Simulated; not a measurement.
# BiH2: what a guessed cell relaxes into, part 3 of 4

The task: take a trial cell of BiH2 to zero force and stress, then test the end with a random kick.

DFT PBE, scalar-relativistic, plane waves, PAW. The steps go on from the part before.

### 6 Changing settings: occupations.method cold, occupations.width 0.05, lower_state_search off, accuracy medium

input.yaml

```yaml
crystal:
  lattice:
    - [3.9395276316, 0.0, 0.0]
    - [-1.9697638158, 3.4117310078, 0.0]
    - [0.0, 0.0, 3.3253174189]
  atoms:
    - { symbol: Bi, position: [0.0, 0.0, 0.0] }
    - { symbol: H, position: [0.3333333333, 0.6666666667, 0.0] }
    - { symbol: H, position: [0.6666666667, 0.3333333333, 0.0] }
basis:
  ecutwfc: 420
kpoints:
  mp_grid: { grid: [12, 12, 14] }
hamiltonian:
  xc: pbe
scf:
  occupations: { method: cold, width: 0.05 }
  lower_state_search: "off"
output:
  forces: true
  eigenvalues: true
  stress: true
accuracy: medium
```

On the command line:

```sh
$ dft run input.yaml --threads 1 --pin off --max-ram 2048MiB --backend cpu --events-out ev --progress --plain --runs-dir out
```

The log of the run (excerpt; [...] marks lines left out):

```text
Warning: RAYON_NUM_THREADS=1 ignored (pool sized by the plan → 1); use --threads N
[...]
Pseudopotentials: kind: paw
Pseudopotential: Bi, paw, valence charge 15, recommended cutoff 420 eV (normal), Bi.paw
Pseudopotential: H, paw, valence charge 1, recommended cutoff 420 eV (normal), H.paw
Functional definition: PBE
[...]
Crystal: 3 atoms, lattice volume = 44.694 Å³
[...]
  atom   2  H      0.00000000     0.00000000     0.00000000
  atom   3  H      0.00000000    -0.00000000     0.00000000
[...]
--- Stress (GPa, compression-positive) ---
        0.041716       0.000000       0.000000
        0.000000       0.041716       0.000000
        0.000000       0.000000       0.017225
  P = ⅓ Tr σ = 0.0336 GPa (0.336 kbar)
--- Band table (eV; the first three rows and the last of 152) ---
  k-point 0: bands = ["-15.4851", "-15.3965", "-15.3965", "-15.3033", "-15.3033", "-5.3517", "7.2492", "7.5039", "8.9960", "8.9960", "10.8351", "14.2386", "14.8359"]
[...]
```

Wall time 10 s (1 thread of Arm Neoverse N1, shared host); peak memory 0.35 GiB.

```
    run     ending       energy change  pressure (GPa)  gap (eV)  force (eV/Å)  cycles  time
 step 5  converged                   0             0.0      0.00          0.00       -  54 s
variant  converged  0.0 meV/atom (σ→0)             0.0      0.00          0.00       7  10 s
```

Changing the smearing and search for lower states leaves the energy as it was (0.0 meV/atom).

### 7 Kick test: the unmoved cell on a coarse mesh

input.yaml

```yaml
crystal:
  lattice:
    - [0.0, 0.0, -3.3253174189]
    - [1.9697638158, -3.4117310078, 0.0]
    - [-5.9092914473, -3.4117310079, 0.0]
  atoms:
    - { symbol: Bi, position: [0.0, 0.5, 0.5] }
    - { symbol: Bi, position: [0.0, 0.0, 0.0] }
    - { symbol: H, position: [0.0, 0.5, 0.8333333333] }
    - { symbol: H, position: [0.0, 1.0, 0.3333333333] }
    - { symbol: H, position: [0.0, 0.0, 0.6666666667] }
    - { symbol: H, position: [0.0, 0.5, 0.1666666667] }
basis:
  ecutwfc: 420
kpoints:
  mp_grid: { grid: [6, 6, 4] }
hamiltonian:
  xc: pbe
scf:
  occupations: { method: gaussian, width: 0.2 }
  lower_state_search: "off"
output:
  forces: true
  stress: true
  eigenvalues: true
```

On the command line:

```sh
$ dft run input.yaml --threads 1 --pin off --max-ram 2048MiB --backend cpu --events-out ev --progress --plain --runs-dir out
```

The log of the run (excerpt; [...] marks lines left out):

```text
[...]
SCF converged after 7 iterations
Free energy (F): -24853.060205 eV
[...]
E sigma→0 (E₀):  -24853.051995 eV
Entropy (-TS):   -0.016421 eV (-2.737 meV/atom)
Fermi energy:    7.715098 eV
[...]
--- Forces (eV/Å), atoms counted from 1 ---
  atom   1  Bi    -0.00000000    -0.00000000     0.00000000
  atom   2  Bi     0.00000000     0.00000000     0.00000000
  atom   3  H      0.01234957     0.00713002     0.00000000
  atom   4  H      0.01234957     0.00713002     0.00000000
  atom   5  H     -0.01234957    -0.00713002     0.00000000
  atom   6  H     -0.01234957    -0.00713002     0.00000000
[...]
--- Stress (GPa, compression-positive) ---
        0.372020      -0.579132       0.000000
       -0.579132       1.040744       0.000000
        0.000000       0.000000      -2.735120
  P = ⅓ Tr σ = -0.4408 GPa (-4.408 kbar)
--- Band table (eV; the first three rows and the last of 48) ---
[... band rows left out ...]
[...]
```

Wall time 8.6 s (1 thread of Arm Neoverse N1, shared host); peak memory 0.36 GiB.

The cell holds 6 atoms, 2 times the relaxed one.

### 8 Random kick, then relaxation

Atoms are moved at random (σ = 0.15 Å a coordinate) and the cell is strained at random (σ = 1.5 % a component).

input.yaml

```yaml
crystal:
  lattice:
    - [0.0510344623, 0.0411686225, -3.3131484764]
    - [1.9761703519, -3.3469290145, 0.0120080052]
    - [-5.8743706782, -3.3156710531, 0.1329297995]
  atoms:
    - { symbol: Bi, position: [0.0626776595, 0.5116068186, 0.492310042] }
    - { symbol: Bi, position: [-0.0077725745, -0.0005250189, -0.0407399795] }
    - { symbol: H, position: [0.0118960059, 0.5113124113, 0.8476238663] }
    - { symbol: H, position: [0.0413486614, 1.0033135056, 0.3352647453] }
    - { symbol: H, position: [-0.1166838792, -0.0243348986, 0.6851433287] }
    - { symbol: H, position: [0.008534127, 0.498627182, 0.1803979971] }
basis:
  ecutwfc: 420
kpoints:
  mp_grid: { grid: [6, 6, 4] }
hamiltonian:
  xc: pbe
scf:
  occupations: { method: gaussian, width: 0.2 }
  lower_state_search: "off"
output:
  forces: true
  stress: true
  eigenvalues: true
relax:
  adjacent_minimum: "off"
  f_tol: 0.025
  max_steps: 60
  cell: { stress_tol: 0.25 }
```

On the command line:

```sh
$ dft run input.yaml --threads 1 --pin off --max-ram 2048MiB --backend cpu --events-out ev --progress --plain --runs-dir out
```

The log of the run:

```text
Warning: RAYON_NUM_THREADS=1 ignored (pool sized by the plan → 1); use --threads N
[... 9 set-up lines as earlier in the session ...]
Crystal: 6 atoms, lattice volume = 86.815 Å³
Basis set: ecut = 420 eV, 1711 PW (Γ), exchange–correlation on 48×54×96 points (8 copies of the dense FFT grid, shifted against one another)
Bands: 23, of which v1, the nominal top of the filled ones, is band 17 counted from 1 (16 counted from 0)
Symmetry: 1 space group operations
Space group: P1 (ITA 1), of the structure as read, at distance tolerance 4.4e-5 Å
k-points: 76 of 144 (time reversal used)
[... 8 set-up lines as earlier in the session ...]
SCF iter   1: F=—  HF=-24853.126454 eV  |F-HF|=—  |Δ(HF+E_count)|=         —  Δρ=8.55e-3  dr2=7.87e-2  ethr=1.77e-3  ⟨swp⟩=6.1  Hψ=8449  notcnv=0
preconditioner: auto → Kerker (q_TF=auto, 2.334 Å⁻¹)  [metal: Δε(μ)=0.013 eV  Ē_g=19.700 eV  σ=0.200 eV  W_gap=0.04  n_scr=16 (ndim 8)  ℏωp=23.2 eV  f_vac=0.002  D(μ)=0.66/eV (n_scr^D=2)]
SCF iter   2: F=—  HF=-24853.106065 eV  |F-HF|=—  |Δ(HF+E_count)|=   2.04e-2  Δρ=4.05e-3  dr2=2.24e-2  ethr=2.32e-4  ⟨swp⟩=1.0  Hψ=2356  notcnv=0
SCF iter   3: F=—  HF=-24853.099275 eV  |F-HF|=—  |Δ(HF+E_count)|=   6.79e-3  Δρ=8.93e-4  dr2=8.70e-4  ethr=6.59e-5  ⟨swp⟩=2.0  Hψ=2046  notcnv=0
SCF iter   4: F=—  HF=-24853.099362 eV  |F-HF|=—  |Δ(HF+E_count)|=   8.64e-5  Δρ=2.63e-4  dr2=7.87e-5  ethr=2.56e-6  ⟨swp⟩=2.6  Hψ=2735  notcnv=0
SCF iter   5: F=—  HF=-24853.099354 eV  |F-HF|=—  |Δ(HF+E_count)|=   7.38e-6  Δρ=8.85e-5  dr2=1.01e-5  ethr=2.32e-7  ⟨swp⟩=2.8  Hψ=2995  notcnv=0
SCF iter   6: F=—  HF=-24853.099360 eV  |F-HF|=—  |Δ(HF+E_count)|=   6.07e-6  Δρ=2.58e-5  dr2=1.11e-6  ethr=2.97e-8  ⟨swp⟩=2.0  Hψ=2198  notcnv=0
SCF iter   7: F=-24853.099361 eV  HF=-24853.099361 eV  |F-HF|=4.22e-8  |Δ(HF+E_count)|=   3.59e-7  Δρ=7.03e-6  dr2=6.72e-8  ethr=2.94e-10  ⟨swp⟩=8.3  Hψ=9668  notcnv=0
SCF 1 converged in 7 iterations: F = -24853.099361 eV  dr2 = 6.72e-8
relax step   1: F+E_penalty+E_count = -24853.09936081 eV  Δ(F+E_penalty+E_count) = +0.000e0 eV  max|allowed force component| = 1.679e0 eV/Å  Δτ_max = 0.0000 Å  P = +3.768 GPa  Ω = 86.815 Å³  (7 SCF iters, dr2 threshold 1.00e-7 eV, accepted)
Crystal: 6 atoms, lattice volume = 89.751 Å³
Basis set: ecut = 420 eV, 1773 PW (Γ), exchange–correlation on 48×54×96 points (8 copies of the dense FFT grid, shifted against one another)
[... 2 set-up lines as earlier in the session ...]
iter 1 solved again at ethr=2.35e-4 eV; its pass at ethr=3.10e-3 eV (dr2=7.99e-2 eV) is discarded
SCF iter   1: F=—  HF=-24853.573626 eV  |F-HF|=—  |Δ(HF+E_count)|=         —  Δρ=8.46e-3  dr2=8.08e-2  ethr=2.35e-4  ⟨swp⟩=1.1  Hψ=10497  notcnv=0
preconditioner: auto → Kerker (q_TF=auto, 2.321 Å⁻¹)  [metal: Δε(μ)=0.022 eV  Ē_g=9.508 eV  σ=0.200 eV  W_gap=0.06  n_scr=16 (ndim 8)  ℏωp=14.7 eV  f_vac=0.001  D(μ)=0.53/eV (n_scr^D=2)]
SCF iter   2: F=—  HF=-24853.566827 eV  |F-HF|=—  |Δ(HF+E_count)|=   6.80e-3  Δρ=5.15e-3  dr2=3.90e-2  ethr=2.35e-4  ⟨swp⟩=1.0  Hψ=1748  notcnv=0
SCF iter   3: F=—  HF=-24853.561409 eV  |F-HF|=—  |Δ(HF+E_count)|=   5.42e-3  Δρ=9.10e-4  dr2=3.08e-3  ethr=1.15e-4  ⟨swp⟩=1.8  Hψ=1962  notcnv=0
SCF iter   4: F=—  HF=-24853.561362 eV  |F-HF|=—  |Δ(HF+E_count)|=   4.79e-5  Δρ=3.65e-4  dr2=4.72e-4  ethr=9.07e-6  ⟨swp⟩=1.8  Hψ=1973  notcnv=0
SCF iter   5: F=—  HF=-24853.561417 eV  |F-HF|=—  |Δ(HF+E_count)|=   5.58e-5  Δρ=1.31e-4  dr2=3.85e-5  ethr=1.39e-6  ⟨swp⟩=2.0  Hψ=2063  notcnv=0
SCF iter   6: F=—  HF=-24853.561433 eV  |F-HF|=—  |Δ(HF+E_count)|=   1.55e-5  Δρ=4.18e-5  dr2=2.77e-6  ethr=1.13e-7  ⟨swp⟩=2.0  Hψ=2177  notcnv=0
SCF iter   7: F=-24853.561435 eV  HF=-24853.561435 eV  |F-HF|=2.32e-8  |Δ(HF+E_count)|=   1.78e-6  Δρ=1.04e-5  dr2=2.20e-7  ethr=1.76e-9  ⟨swp⟩=7.3  Hψ=9361  notcnv=0
SCF 2 converged in 7 iterations: F = -24853.561435 eV  dr2 = 2.20e-7
relax step   2: F+E_penalty+E_count = -24853.56143461 eV  Δ(F+E_penalty+E_count) = -4.621e-1 eV  max|allowed force component| = 8.287e-1 eV/Å  Δτ_max = 0.1950 Å  P = +2.421 GPa  Ω = 89.751 Å³  energy of the carried Pulay correction = -2.072e-3 eV  (7 SCF iters, dr2 threshold 6.00e-7 eV, accepted)
Crystal: 6 atoms, lattice volume = 97.723 Å³
Basis set: ecut = 420 eV, 1899 PW (Γ), exchange–correlation on 48×54×96 points (8 copies of the dense FFT grid, shifted against one another)
iter 1 solved again at ethr=2.69e-4 eV; its pass at ethr=3.10e-3 eV (dr2=9.13e-2 eV) is discarded
SCF iter   1: F=—  HF=-24853.903819 eV  |F-HF|=—  |Δ(HF+E_count)|=         —  Δρ=9.83e-3  dr2=9.26e-2  ethr=2.69e-4  ⟨swp⟩=1.0  Hψ=11994  notcnv=0
preconditioner: auto → LDOS  [metal: Δε(μ)=0.087 eV  Ē_g=9.324 eV  σ=0.200 eV  W_gap=0.23  n_scr=16 (ndim 8)  ℏωp=14.1 eV  f_vac=0.020  D(μ)=0.57/eV (n_scr^D=2)  β→1.0]
SCF iter   2: F=—  HF=-24853.888656 eV  |F-HF|=—  |Δ(HF+E_count)|=   1.52e-2  Δρ=3.60e-3  dr2=1.80e-2  ethr=2.69e-4  ⟨swp⟩=3.0  Hψ=3335  notcnv=0
SCF iter   3: F=—  HF=-24853.883069 eV  |F-HF|=—  |Δ(HF+E_count)|=   5.59e-3  Δρ=1.17e-3  dr2=1.88e-3  ethr=5.30e-5  ⟨swp⟩=2.0  Hψ=3120  notcnv=0
SCF iter   4: F=—  HF=-24853.882462 eV  |F-HF|=—  |Δ(HF+E_count)|=   6.07e-4  Δρ=2.25e-4  dr2=6.52e-5  ethr=5.52e-6  ⟨swp⟩=2.0  Hψ=3084  notcnv=0
SCF iter   5: F=—  HF=-24853.882457 eV  |F-HF|=—  |Δ(HF+E_count)|=   4.87e-6  Δρ=7.22e-5  dr2=1.25e-5  ethr=1.92e-7  ⟨swp⟩=2.0  Hψ=3023  notcnv=0
SCF iter   6: F=—  HF=-24853.882457 eV  |F-HF|=—  |Δ(HF+E_count)|=   4.01e-7  Δρ=2.78e-5  dr2=1.21e-6  ethr=3.69e-8  ⟨swp⟩=2.5  Hψ=2835  notcnv=0
SCF iter   7: F=-24853.882457 eV  HF=-24853.882457 eV  |F-HF|=4.11e-8  |Δ(HF+E_count)|=   9.08e-8  Δρ=8.69e-6  dr2=4.66e-8  ethr=1.76e-9  ⟨swp⟩=7.2  Hψ=8501  notcnv=0
SCF 3 converged in 7 iterations: F = -24853.882457 eV  dr2 = 4.66e-8
relax step   3: F+E_penalty+E_count = -24853.88245674 eV  Δ(F+E_penalty+E_count) = -3.210e-1 eV  max|allowed force component| = 7.474e-1 eV/Å  Δτ_max = 0.1154 Å  P = +0.012 GPa  Ω = 97.723 Å³  energy of the carried Pulay correction = -7.364e-3 eV  (7 SCF iters, dr2 threshold 6.00e-7 eV, accepted)
[... from here on, the SCF cycles and remarks between the steps are left out ...]
relax step   4: F+E_penalty+E_count = -24854.18665177 eV  Δ(F+E_penalty+E_count) = -3.042e-1 eV  max|allowed force component| = 6.220e-1 eV/Å  Δτ_max = 0.1426 Å  P = +0.491 GPa  Ω = 103.981 Å³  energy of the carried Pulay correction = -1.121e-2 eV  (7 SCF iters, dr2 threshold 6.00e-7 eV, accepted)
relax step   5: F+E_penalty+E_count = -24854.40676196 eV  Δ(F+E_penalty+E_count) = -2.201e-1 eV  max|allowed force component| = 7.054e-1 eV/Å  Δτ_max = 0.1550 Å  P = +0.829 GPa  Ω = 111.135 Å³  energy of the carried Pulay correction = -1.532e-2 eV  (7 SCF iters, dr2 threshold 6.00e-7 eV, accepted)
relax step   6: F+E_penalty+E_count = -24854.31908277 eV  Δ(F+E_penalty+E_count) = +8.768e-2 eV  max|allowed force component| = 1.436e0 eV/Å  Δτ_max = 0.1932 Å  P = +2.431 GPa  Ω = 119.118 Å³  energy of the carried Pulay correction = -1.956e-2 eV  (7 SCF iters, dr2 threshold 6.00e-7 eV, rejected (line search))
relax step   7: F+E_penalty+E_count = -24854.49908819 eV  Δ(F+E_penalty+E_count) = -9.233e-2 eV  max|allowed force component| = 4.297e-1 eV/Å  Δτ_max = 0.0962 Å  P = +0.154 GPa  Ω = 113.670 Å³  energy of the carried Pulay correction = -1.670e-2 eV  (8 SCF iters, accepted)
relax step   8: F+E_penalty+E_count = -24854.54073489 eV  Δ(F+E_penalty+E_count) = -4.165e-2 eV  max|allowed force component| = 1.299e-1 eV/Å  Δτ_max = 0.0748 Å  P = +0.056 GPa  Ω = 117.272 Å³  energy of the carried Pulay correction = -1.861e-2 eV  (6 SCF iters, dr2 threshold 6.00e-7 eV, accepted)
relax step   9: F+E_penalty+E_count = -24854.56460890 eV  Δ(F+E_penalty+E_count) = -2.387e-2 eV  max|allowed force component| = 4.868e-2 eV/Å  Δτ_max = 0.1500 Å  P = -0.095 GPa  Ω = 116.565 Å³  energy of the carried Pulay correction = -1.824e-2 eV  (6 SCF iters, dr2 threshold 6.00e-7 eV, accepted)
relax step  10: F+E_penalty+E_count = -24854.58671516 eV  Δ(F+E_penalty+E_count) = -2.211e-2 eV  max|allowed force component| = 8.349e-2 eV/Å  Δτ_max = 0.1902 Å  P = -0.139 GPa  Ω = 114.968 Å³  energy of the carried Pulay correction = -1.740e-2 eV  (7 SCF iters, dr2 threshold 1.48e-7 eV, accepted)
relax step  11: F+E_penalty+E_count = -24854.59184013 eV  Δ(F+E_penalty+E_count) = -5.125e-3 eV  max|allowed force component| = 1.253e-1 eV/Å  Δτ_max = 0.1940 Å  P = -0.099 GPa  Ω = 113.909 Å³  energy of the carried Pulay correction = -1.683e-2 eV  (6 SCF iters, dr2 threshold 4.36e-7 eV, accepted)
relax step  12: F+E_penalty+E_count = -24854.59650034 eV  Δ(F+E_penalty+E_count) = -4.660e-3 eV  max|allowed force component| = 6.885e-2 eV/Å  Δτ_max = 0.1089 Å  P = -0.060 GPa  Ω = 113.085 Å³  energy of the carried Pulay correction = -1.638e-2 eV  (6 SCF iters, dr2 threshold 6.00e-7 eV, accepted)
relax step  13: F+E_penalty+E_count = -24854.59649363 eV  Δ(F+E_penalty+E_count) = +6.713e-6 eV  max|allowed force component| = 5.377e-2 eV/Å  Δτ_max = 0.0869 Å  P = +0.065 GPa  Ω = 113.522 Å³  energy of the carried Pulay correction = -1.662e-2 eV  (6 SCF iters, dr2 threshold 2.96e-7 eV, accepted)
relax step  14: F+E_penalty+E_count = -24854.59774102 eV  Δ(F+E_penalty+E_count) = -1.247e-3 eV  max|allowed force component| = 6.552e-2 eV/Å  Δτ_max = 0.0536 Å  P = +0.032 GPa  Ω = 114.142 Å³  energy of the carried Pulay correction = -1.695e-2 eV  (6 SCF iters, dr2 threshold 1.81e-7 eV, accepted)
relax step  15: F+E_penalty+E_count = -24854.59926981 eV  Δ(F+E_penalty+E_count) = -1.529e-3 eV  max|allowed force component| = 3.603e-3 eV/Å  Δτ_max = 0.0344 Å  P = +0.001 GPa  Ω = 113.815 Å³  energy of the carried Pulay correction = -1.678e-2 eV  (5 SCF iters, dr2 threshold 2.68e-7 eV, accepted)
relax step  16: F+E_penalty+E_count = -24854.59962993 eV  Δ(F+E_penalty+E_count) = -3.601e-4 eV  max|allowed force component| = 1.003e-2 eV/Å  Δτ_max = 0.0339 Å  P = +0.004 GPa  Ω = 113.616 Å³  energy of the carried Pulay correction = -1.667e-2 eV  (7 SCF iters, accepted)
relax step  17: F+E_penalty+E_count = -24854.65662320 eV  Δ(F+E_penalty+E_count) = -5.699e-2 eV  max|allowed force component| = 6.224e-3 eV/Å  Δτ_max = 0.0000 Å  P = +0.631 GPa  Ω = 113.616 Å³  stress off target by 1.08e0 GPa  SCF on the basis re-selected at this cell (its energy is not comparable with the rows above)  (6 SCF iters)
relax step  18: F+E_penalty+E_count = -24854.66556993 eV  Δ(F+E_penalty+E_count) = -8.947e-3 eV  max|allowed force component| = 5.732e-3 eV/Å  Δτ_max = 0.0331 Å  P = +0.455 GPa  Ω = 115.958 Å³  energy of the carried Pulay correction = -1.211e-3 eV  (5 SCF iters, dr2 threshold 6.00e-7 eV, accepted)
relax step  19: F+E_penalty+E_count = -24854.68066893 eV  Δ(F+E_penalty+E_count) = -1.510e-2 eV  max|allowed force component| = 3.147e-2 eV/Å  Δτ_max = 0.0527 Å  P = +0.231 GPa  Ω = 123.666 Å³  energy of the carried Pulay correction = -5.936e-3 eV  (6 SCF iters, dr2 threshold 6.00e-7 eV, accepted)
Crystal: 6 atoms, lattice volume = 128.992 Å³
Basis set: ecut = 420 eV, 2535 PW (Γ), exchange–correlation on 48×64×108 points (8 copies of the dense FFT grid, shifted against one another)
iter 1 solved again at ethr=3.60e-5 eV; its pass at ethr=3.10e-3 eV (dr2=1.22e-2 eV) is discarded
SCF iter   1: F=—  HF=-24854.682915 eV  |F-HF|=—  |Δ(HF+E_count)|=         —  Δρ=3.35e-3  dr2=1.30e-2  ethr=3.60e-5  ⟨swp⟩=2.3  Hψ=11239  notcnv=0
preconditioner: auto → Resta (q_TF=auto, 2.185 Å⁻¹)  ε∞=2.8  [insulator: Δε(μ)=2.339 eV  Ē_g=9.205 eV  σ=0.200 eV  W_gap=1.00  n_scr=20 (ndim 8)  ℏωp=12.2 eV  f_vac=0.073  D(μ)=0.00/eV (n_scr^D=0)  ε∞_Penn≈2.8]
SCF iter   2: F=—  HF=-24854.680382 eV  |F-HF|=—  |Δ(HF+E_count)|=   2.53e-3  Δρ=1.47e-3  dr2=2.07e-3  ethr=3.60e-5  ⟨swp⟩=2.0  Hψ=2014  notcnv=0
SCF iter   3: F=—  HF=-24854.680263 eV  |F-HF|=—  |Δ(HF+E_count)|=   1.19e-4  Δρ=3.61e-4  dr2=1.41e-4  ethr=6.09e-6  ⟨swp⟩=2.0  Hψ=2056  notcnv=0
SCF iter   4: F=—  HF=-24854.680301 eV  |F-HF|=—  |Δ(HF+E_count)|=   3.74e-5  Δρ=8.43e-5  dr2=1.50e-5  ethr=4.15e-7  ⟨swp⟩=2.0  Hψ=3033  notcnv=0
SCF iter   5: F=—  HF=-24854.680311 eV  |F-HF|=—  |Δ(HF+E_count)|=   1.05e-5  Δρ=3.02e-5  dr2=1.66e-6  ethr=4.40e-8  ⟨swp⟩=2.1  Hψ=2299  notcnv=0
SCF iter   6: F=—  HF=-24854.680313 eV  |F-HF|=—  |Δ(HF+E_count)|=   1.92e-6  Δρ=1.19e-5  dr2=4.18e-7  ethr=1.09e-9  ⟨swp⟩=8.1  Hψ=8890  notcnv=0
SCF iter   7: F=-24854.680313 eV  HF=-24854.680313 eV  |F-HF|=3.20e-10  |Δ(HF+E_count)|=   8.16e-8  Δρ=4.29e-6  dr2=2.77e-8  ethr=1.09e-9  ⟨swp⟩=6.0  Hψ=7433  notcnv=0
SCF 20 converged in 7 iterations: F = -24854.680313 eV  dr2 = 2.77e-8
relax step  20: F+E_penalty+E_count = -24854.68031302 eV  Δ(F+E_penalty+E_count) = +3.559e-4 eV  max|allowed force component| = 1.084e-2 eV/Å  Δτ_max = 0.0394 Å  P = -0.038 GPa  Ω = 128.992 Å³  energy of the carried Pulay correction = -9.943e-3 eV  (7 SCF iters, dr2 threshold 3.72e-7 eV, accepted)
Basis set: ecut = 420 eV, 2535 PW (Γ), exchange–correlation on 48×72×120 points (8 copies of the dense FFT grid, shifted against one another)
iter 1 solved again at ethr=1.55e-7 eV; its pass at ethr=3.10e-3 eV (dr2=5.28e-5 eV) is discarded
SCF iter   1: F=—  HF=-24854.664725 eV  |F-HF|=—  |Δ(HF+E_count)|=         —  Δρ=8.14e-4  dr2=4.04e-5  ethr=1.55e-7  ⟨swp⟩=3.8  Hψ=14073  notcnv=0
preconditioner: auto → Resta (q_TF=auto, 2.185 Å⁻¹)  ε∞=2.8  [insulator: Δε(μ)=2.303 eV  Ē_g=9.200 eV  σ=0.200 eV  W_gap=1.00  n_scr=20 (ndim 8)  ℏωp=12.2 eV  f_vac=0.062  D(μ)=0.00/eV (n_scr^D=0)  ε∞_Penn≈2.8]
SCF iter   2: F=—  HF=-24854.683406 eV  |F-HF|=—  |Δ(HF+E_count)|=   1.87e-2  Δρ=4.08e-4  dr2=7.37e-6  ethr=1.19e-7  ⟨swp⟩=2.0  Hψ=2280  notcnv=0
SCF iter   3: F=—  HF=-24854.690044 eV  |F-HF|=—  |Δ(HF+E_count)|=   6.64e-3  Δρ=6.56e-5  dr2=4.55e-7  ethr=2.17e-8  ⟨swp⟩=2.1  Hψ=2338  notcnv=0
SCF iter   4: F=—  HF=-24854.690209 eV  |F-HF|=—  |Δ(HF+E_count)|=   1.65e-4  Δρ=6.33e-6  dr2=5.88e-8  ethr=1.34e-9  ⟨swp⟩=2.9  Hψ=3091  notcnv=0
SCF iter   5: F=—  HF=-24854.690209 eV  |F-HF|=—  |Δ(HF+E_count)|=   5.40e-7  Δρ=1.73e-6  dr2=7.84e-9  ethr=1.73e-10  ⟨swp⟩=2.6  Hψ=2720  notcnv=0
Step cancelled. What follows is not a result of the run: it is the report of the last solve that finished, which converged after 7 SCF iterations.
Free energy (F): -24854.680313 eV
Harris-Foulkes:  -24854.680313 eV  (|F-HF|=3.20e-10)
Internal energy: -24854.680313 eV  (E = F + TS)
E sigma→0 (E₀):  -24854.680313 eV
Fermi energy:    3.813411 eV
--- Per-component energies (eV) ---
  E_band       = -393.300721
  E_kinetic    = 654.583683
  E_local      = -3997.381696  (includes V_loc(G=0)·N_el)
  E_nonlocal   = 1124.931483
  E_hartree    = 1365.103364
  E_xc         = -335.057600
  E_vxc        = -330.285740  (∫ρ·V_xc dr)
  E_paw        = -21329.062223  (= ΣΔE_a)
  E_vpaw       = -575.341546  (= ΣTr[D̂ρ^β])
  E_aug_tail   = -0.007281  (compensation charges beyond the density's cutoff)
  E_ewald      = -2337.790042
  E_smearing   = -0.000000  (= −TS)
  E_closure    = -0.000000  (closes the sum)
  Σ components = -24854.680313   (vs F -24854.680313, Δ=0.00e0)
--- Forces (eV/Å), atoms counted from 1 ---
  atom   1  Bi     0.01083724     0.00648977    -0.00024388
  atom   2  Bi     0.01060433     0.00824606     0.00009915
  atom   3  H     -0.00394336    -0.00568462     0.00230196
  atom   4  H     -0.00448110     0.00119391     0.00001741
  atom   5  H     -0.01042254    -0.00106450     0.00053843
  atom   6  H     -0.00260190    -0.00917715    -0.00271309
  max |Σ_I F_I| component: 7.33e-6 eV/Å
--- Stress (GPa, compression-positive) ---
       -0.156441      -0.011642       0.016379
       -0.011642      -0.129261       0.007656
        0.016379       0.007656      -0.224571
  P = ⅓ Tr σ = -0.1701 GPa (-1.701 kbar)
--- Band table (eV; the first three rows and the last of 76) ---
  k-point 0: bands = ["-18.8403", "-18.8335", "-18.7364", "-18.7297", "-18.6517", "-18.6447", "-18.6358", "-18.6287", "-18.5938", "-18.5870", "-8.0121", "-7.6870", "-0.7708", "0.6940", "0.8353", "1.3797", "4.9359", "5.3113", "5.9989", "8.3739", "8.5863", "8.7667", "10.3348"]
  k-point 1: bands = ["-18.8403", "-18.8335", "-18.7364", "-18.7298", "-18.6517", "-18.6447", "-18.6357", "-18.6288", "-18.5938", "-18.5870", "-7.9685", "-7.7390", "-0.5571", "0.5369", "0.8637", "1.1544", "5.1194", "5.2677", "6.2290", "8.1872", "8.4314", "8.7027", "10.4872"]
  k-point 2: bands = ["-18.8403", "-18.8335", "-18.7364", "-18.7298", "-18.6517", "-18.6447", "-18.6356", "-18.6289", "-18.5938", "-18.5870", "-7.8620", "-7.8537", "-0.0197", "0.0002", "0.9398", "0.9577", "5.1936", "5.2285", "7.1260", "7.1566", "8.5518", "8.5697", "11.1937"]
  k-point 75: bands = ["-18.7316", "-18.7249", "-18.7232", "-18.7168", "-18.6734", "-18.6667", "-18.6481", "-18.6414", "-18.5698", "-18.5630", "-6.1293", "-6.1150", "0.1281", "0.1809", "1.0175", "1.0236", "1.4997", "1.5063", "7.9461", "7.9758", "8.4921", "8.5082", "9.4571"]
End of that report.
Error: SIGTERM received: cancelled by the caller after 5 completed SCF iterations
```

It took 9.6 min on 1 thread of Arm Neoverse N1, shared host.

It was stopped at the time limit.

[end of part 3 of 4]
